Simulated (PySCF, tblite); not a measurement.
# C4H9BrGeO: geometry, infrared bands and NMR shifts

Aim: predict the infrared bands and NMR shifts of C4H9BrGeO (`BrCC[C@H]1C[O][GeH2]1`).

Computed with tblite 0.8.0 and PySCF 2.14.0, with density-fitted response routines of our own, on a single molecule in the gas phase. Atoms count from 0, in the outputs and in this text.

**1. Starting geometry**

16 atoms, charge 0, multiplicity 1; geometry from: force field or distance geometry start.

Bonds of the start (Å): Br0–C1 1.94, C1–C2 1.52, C2–C3 1.53, C3–C4 1.52, C4–O5 1.39, O5–Ge6 1.79, Ge6–C3 1.94, C1–H7 1.11, C1–H8 1.10, C2–H9 1.12, C2–H10 1.10, C3–H11 1.10, C4–H12 1.11, C4–H13 1.10, Ge6–H14 1.53, Ge6–H15 1.53.

**2. Optimising the geometry with GFN2-xTB**

What the job is given:

```
{"job": {"kind": "relax", "xc": "GFN2-xTB", "basis": "xTB"}, "charge": 0, "multiplicity": 1}
Br     2.487400     1.532200    -0.844200
C      1.929400     0.244600     0.498000
C      0.874700    -0.689200    -0.065200
C     -0.318300     0.167800    -0.489900
C     -1.439400    -0.681600    -1.062500
O     -2.359800    -0.350600    -0.076700
Ge    -1.414800     0.711900     1.009600
H      2.823600    -0.376200     0.728900
H      1.612700     0.754000     1.415000
H      0.535800    -1.387800     0.739600
H      1.242400    -1.188800    -0.972500
H     -0.043000     1.045400    -1.085700
H     -1.729700    -0.292100    -2.058900
H     -1.156500    -1.738100    -1.125400
H     -1.118900     0.103100     2.378600
H     -1.933200     2.154400     0.999700
```

Launch:

```sh
$ OMP_NUM_THREADS=1 python probes_run.py task.json out
```

The driver reads the jobs from task.json and runs them one after another.

The log of the run:

```text
step      E/eV     max force
  0    -631.08960    3.387
  1    -631.33465    1.292
  2    -631.42922    0.606
  3    -631.49807    0.619
  4    -631.55007    0.684
  5    -631.58630    0.547
  6    -631.61007    0.330
  7    -631.62848    0.351
  8    -631.64568    0.484
  9    -631.66308    0.485
 10    -631.67672    0.333
 11    -631.68502    0.233
 12    -631.69001    0.173
 13    -631.69331    0.191
 14    -631.69583    0.147
 15    -631.69756    0.093
 16    -631.69852    0.072
 17    -631.69914    0.077
 18    -631.69979    0.081
 19    -631.70066    0.075
 20    -631.70170    0.079
 21    -631.70268    0.070
 22    -631.70348    0.079
 23    -631.70426    0.074
 24    -631.70516    0.084
 25    -631.70605    0.087
 26    -631.70670    0.063
 27    -631.70709    0.061
 28    -631.70740    0.051
 29    -631.70771    0.054
 30    -631.70800    0.058
 31    -631.70823    0.039
 32    -631.70839    0.036
 33    -631.70853    0.033
 34    -631.70868    0.037
 35    -631.70883    0.039
 36    -631.70895    0.024
 37    -631.70902    0.020
 38    -631.70906    0.016
 39    -631.70910    0.016
 40    -631.70914    0.015
 41    -631.70916    0.013
 42    -631.70919    0.011
 43    -631.70921    0.012
 44    -631.70924    0.013
 45    -631.70927    0.012
 46    -631.70930    0.012
 47    -631.70932    0.013
 48    -631.70935    0.017
 49    -631.70939    0.016
 50    -631.70942    0.014
 51    -631.70944    0.014
 52    -631.70946    0.013
 53    -631.70949    0.014
 54    -631.70953    0.015
 55    -631.70956    0.015
 56    -631.70960    0.017
 57    -631.70965    0.019
 58    -631.70970    0.022
 59    -631.70976    0.019
 60    -631.70980    0.015
 61    -631.70983    0.014
 62    -631.70986    0.013
 63    -631.70989    0.016
 64    -631.70991    0.012
 65    -631.70993    0.010
```

Along the way: (not every step is listed)

```
step  energy from step 0 (eV)  largest force (eV/Å)
   0                   0.0000                3.3867
   1                  -0.2450                1.2917
   2                  -0.3396                0.6064
   3                  -0.4085                0.6194
   4                  -0.4605                0.6843
   5                  -0.4967                0.5468
   6                  -0.5205                0.3298
   7                  -0.5389                0.3508
   8                  -0.5561                0.4842
  13                  -0.6037                0.1914
  18                  -0.6102                0.0815
  23                  -0.6147                0.0739
  28                  -0.6178                0.0506
  33                  -0.6189                0.0333
  38                  -0.6195                0.0160
  43                  -0.6196                0.0124
  48                  -0.6197                0.0170
  53                  -0.6199                0.0140
  58                  -0.6201                0.0225
  60                  -0.6202                0.0154
  61                  -0.6202                0.0145
  62                  -0.6203                0.0135
  63                  -0.6203                0.0155
  64                  -0.6203                0.0119
  65                  -0.6203                0.0100
```

Close pairs (by a distance rule), those that changed most:

```
   bond  before (Å)  after (Å)  change (Å)
 C3–Ge6       1.936      2.008      +0.072
  C4–O5       1.389      1.430      +0.042
  C1–H7       1.113      1.089      -0.024
  C2–H9       1.118      1.096      -0.022
  C3–C4       1.519      1.536      +0.017
Ge6–H15       1.533      1.516      -0.017
 O5–Ge6       1.789      1.807      +0.017
 C4–H12       1.109      1.092      -0.017
```

The end geometry stands in the next job.

**3. Vibrational analysis with GFN2-xTB**

What the job is given:

```
{"job": {"kind": "ir", "xc": "GFN2-xTB", "basis": "xTB"}, "charge": 0, "multiplicity": 1}
Br     2.735284     1.559447    -0.698815
C      2.026349     0.196609     0.507457
C      0.956286    -0.643530    -0.161605
C     -0.274543     0.171325    -0.518285
C     -1.482411    -0.652865    -0.988814
O     -2.484105    -0.362359    -0.010040
Ge    -1.473560     0.760173     0.981053
H      2.880473    -0.404737     0.815473
H      1.620147     0.735389     1.366131
H      0.676408    -1.442219     0.535188
H      1.360980    -1.113121    -1.064287
H     -0.022732     0.958268    -1.231387
H     -1.842687    -0.358092    -1.976457
H     -1.284162    -1.727927    -0.999513
H     -1.288861     0.198782     2.384925
H     -2.110465     2.133801     1.047566
```

The log of the run:

```text
mode    cm-1     km/mol
  1      31.7      3.45
  2      62.7     10.67
  3     102.9      1.79
  4     135.4      1.03
  5     254.7      4.14
  6     269.7      0.49
  7     370.4     17.20
  8     415.9     31.14
  9     473.6     42.52
 10     536.9     79.71
 11     542.3     20.77
 12     564.0     17.15
 13     600.4    163.44
 14     688.1     43.32
 15     791.8    272.16
 16     840.5      8.94
 17     906.8      4.67
 18     952.0      9.56
 19    1009.4     58.98
 20    1044.8      2.86
 21    1050.1     12.46
 22    1085.8      4.91
 23    1122.4      2.16
 24    1158.5      3.55
 25    1163.1      2.91
 26    1212.3      4.77
 27    1258.5     48.80
 28    1272.0      7.61
 29    1301.3      9.35
 30    1336.8      5.00
 31    1429.3      5.99
 32    1468.8      7.55
 33    1499.6      1.13
 34    1806.5    263.42
 35    1898.4    521.74
 36    2926.9     12.01
 37    2931.4     31.90
 38    2948.0     53.48
 39    2948.8     12.19
 40    2960.2     25.34
 41    2961.9     65.14
 42    2999.5      7.79
```

Which atoms move in the most intense modes:

```
cm⁻¹  km/mol                        atoms
 537    79.7    C3 26 %, O5 23 %, C1 10 %
 600   163.4           H14 45 %, H15 41 %
 792   272.2           H14 48 %, H15 48 %
1009    59.0             C4 42 %, O5 36 %
1806   263.4           H14 76 %, H15 23 %
1898   521.7           H15 76 %, H14 23 %
2948    53.5           H11 71 %, H13 17 %
2962    65.1  H8 62 %, H12 15 %, H10 11 %
```

**4. Shielding tensors: PBE0/pcSseg-1**

The job, as its differences from that of step 3:

```diff
@@ -1,2 +1,2 @@
-{"job": {"kind": "ir", "xc": "GFN2-xTB", "basis": "xTB"}, "charge": 0, "multiplicity": 1}
+{"job": {"kind": "nmr", "xc": "PBE0", "basis": "pcSseg-1"}, "charge": 0, "multiplicity": 1}
 Br     2.735284     1.559447    -0.698815
```

Method: GIAO PBE0/pcSseg-1 NMR shielding, non-relativistic, gas phase.

The log of the run:

```text
coarse grid: 62896 points
cycle   1  E = -4882.6904648110  dE = -1.076e+00  |g| = 1.317e+00  |ddm| = 3.758e+00
cycle   2  E = -4882.2915515120  dE =  3.989e-01  |g| = 1.820e+00  |ddm| = 2.268e+00
cycle   3  E = -4882.8194245824  dE = -5.279e-01  |g| = 4.385e-01  |ddm| = 1.932e+00
cycle   4  E = -4882.8526421443  dE = -3.322e-02  |g| = 1.134e-01  |ddm| = 3.535e-01
cycle   5  E = -4882.8540112078  dE = -1.369e-03  |g| = 3.699e-02  |ddm| = 1.058e-01
cycle   6  E = -4882.8542616326  dE = -2.504e-04  |g| = 9.804e-03  |ddm| = 4.031e-02
cycle   7  E = -4882.8542833962  dE = -2.176e-05  |g| = 2.431e-03  |ddm| = 1.065e-02
cycle   8  E = -4882.8542845454  dE = -1.149e-06  |g| = 4.314e-04  |ddm| = 2.402e-03
final grid: 130504 points
cycle   9  E = -4882.8543422262  dE = -5.062e-08  |g| = 5.519e-04  |ddm| = 2.117e-03
cycle  10  E = -4882.8543421611  dE =  6.513e-08  |g| = 7.782e-04  |ddm| = 1.123e-03
cycle  11  E = -4882.8543422786  dE = -1.175e-07  |g| = 9.881e-05  |ddm| = 6.961e-04
cycle  12  E = -4882.8543422803  dE = -1.701e-09  |g| = 1.288e-05  |ddm| = 7.519e-05
cycle  13  E = -4882.8543422803  dE = -3.547e-11  |g| = 6.001e-06  |ddm| = 1.549e-05
converged SCF energy = -4882.8543422803

GIAO shielding tensors (ppm)
atom      isotropic    diamagn.    paramagn.     s11        s22        s33       span
  0 Br    2346.527    3122.272    -775.745   1847.739   2181.789   3010.055   1162.316
  1 C      138.964     245.237    -106.273    107.720    146.985    162.186     54.466
  2 C      147.165     245.596     -98.431    133.754    141.818    165.925     32.171
  3 C      137.141     248.977    -111.836     85.465    151.591    174.366     88.901
  4 C      107.154     244.519    -137.365     70.874     96.598    153.991     83.116
  5 O      305.911     402.014     -96.103    234.310    310.117    373.305    138.995
  6 Ge    1275.485    2756.663   -1481.177   1185.157   1190.102   1451.197    266.040
  7 H       27.867      27.829       0.038     20.178     27.646     35.776     15.597
  8 H       28.587      29.201      -0.615     22.862     27.664     35.233     12.370
  9 H       29.221      30.922      -1.701     24.607     28.226     34.831     10.223
 10 H       29.561      29.830      -0.268     25.199     28.911     34.574      9.375
 11 H       27.611      30.994      -3.383     22.163     28.002     32.668     10.505
 12 H       26.721      29.274      -2.553     22.362     26.414     31.387      9.026
 13 H       27.285      30.024      -2.740     22.662     27.681     31.511      8.849
 14 H       25.705      28.497      -2.792     20.392     21.214     35.510     15.118
 15 H       25.552      28.276      -2.724     19.716     20.768     36.173     16.457
```

Run time: 47 s. Hardware: 1 thread of Arm Neoverse V2, shared host; peak memory 1.1 GiB.

The references, computed at this level on geometries of the same kind, shield at (ppm): 1H TMS 31.72, 13C TMS 186.9, 17O H2O 336.1, 73Ge GeMe4 1331, 79Br HBr 2622. Their shielding less the atom's gives the shift. The references are single molecules in the gas phase, so shifts against H2O, NH3, PH3, H3PO4 or CFCl3 are not on the usual liquid scales and can be off by tens of ppm.

```
atoms                                                   environment  σ (ppm)  δ (ppm)
   C4                                           sp3 CH2 bonded to O    107.2     79.8
   C3                                           sp3 CH bonded to Ge    137.1     49.8
   C1                                          sp3 CH2 bonded to Br    139.0     48.0
   C2                                                       sp3 CH2    147.2     39.8
  H15  hydrogen on a germanium bonded to C, O, in a 4-membered ring    25.55     6.16
  H14  hydrogen on a germanium bonded to C, O, in a 4-membered ring    25.71     6.01
  H12                            hydrogen on an sp3 CH2 bonded to O    26.72     5.00
  H13                            hydrogen on an sp3 CH2 bonded to O    27.28     4.43
  H11                            hydrogen on an sp3 CH bonded to Ge    27.61     4.11
   H7                           hydrogen on an sp3 CH2 bonded to Br    27.87     3.85
   H8                           hydrogen on an sp3 CH2 bonded to Br    28.59     3.13
   H9                                        hydrogen on an sp3 CH2    29.22     2.50
  H10                                        hydrogen on an sp3 CH2    29.56     2.16
  Br0                                           bromine bonded to C     2347      276
   O5                  oxygen bonded to C, Ge, in a 4-membered ring    305.9     30.2
  Ge6           germanium bonded to C, O, 2 H, in a 4-membered ring     1275       55
```

The run also stored atomic charges by several schemes (e):

```
atoms  Mulliken    IAO  Hirshfeld  ESP fit
  Br0     -0.18  -0.08      -0.05    -0.08
   C1     -0.19  -0.28      -0.04    -0.56
   C2     -0.14  -0.25      -0.08    -0.06
   C3     -0.61  -0.34      -0.10    -0.25
   C4      0.23  -0.05      -0.01     0.17
   O5     -0.69  -0.65      -0.28    -0.51
  Ge6      0.64   0.81       0.42     0.58
```

Mayer bond orders: Br0–C1 1.00, C1–C2 1.03, C2–C3 0.97, C3–C4 0.95, C4–O5 0.92, O5–Ge6 0.87, Ge6–C3 0.92.

Ring of atoms C3, C4, O5, Ge6: NICS(0) -0.7, NICS(1) 0.8, NICS(1)zz 5.4 ppm (means of both faces).

**5. Outcome**

```
                                 quantity                                                     value
strongest single infrared mode (GFN2-xTB)                                     1898 cm⁻¹, 522 km/mol
             zero-point energy (GFN2-xTB)                                             73.4 kcal/mol
   13C shifts against TMS (PBE0/pcSseg-1)                                79.8, 49.8, 48.0, 39.8 ppm
    1H shifts against TMS (PBE0/pcSseg-1)  6.16, 6.01, 5.00, 4.43, 4.11, 3.85, 3.13, 2.50, 2.16 ppm
  79Br shifts against HBr (PBE0/pcSseg-1)                                                   276 ppm
   17O shifts against H2O (PBE0/pcSseg-1)                                                  30.2 ppm
73Ge shifts against GeMe4 (PBE0/pcSseg-1)                                                    55 ppm
```

In words: Relaxing lowered the energy by 0.620 eV in 65 steps; the close pair that moved most is C3–Ge6, from 1.936 to 2.008 Å. All 42 modes are real, so the xTB geometry is a minimum. The strongest single mode, at 1898 cm⁻¹, moves mainly H15. GFN2-xTB is a fitted tight-binding method: band positions and strengths are rough. Its intensities can rank the bands wrongly. C1 stands next to heavy halogen, whose spin-orbit shielding this run leaves out, so the computed shift lies too far downfield, most of all for carbon beside Br or I. C4 (sp3 CH2 bonded to O) lies farthest downfield among carbon, at 79.8 ppm; deshielded by the electronegative neighbour. At PBE0/pcSseg-1: The largest span, 1162 ppm, is at Br0, where the paramagnetic term is -776 ppm. Spin-orbit coupling is left out, which matters for shieldings and couplings at and beside the heavy atoms.
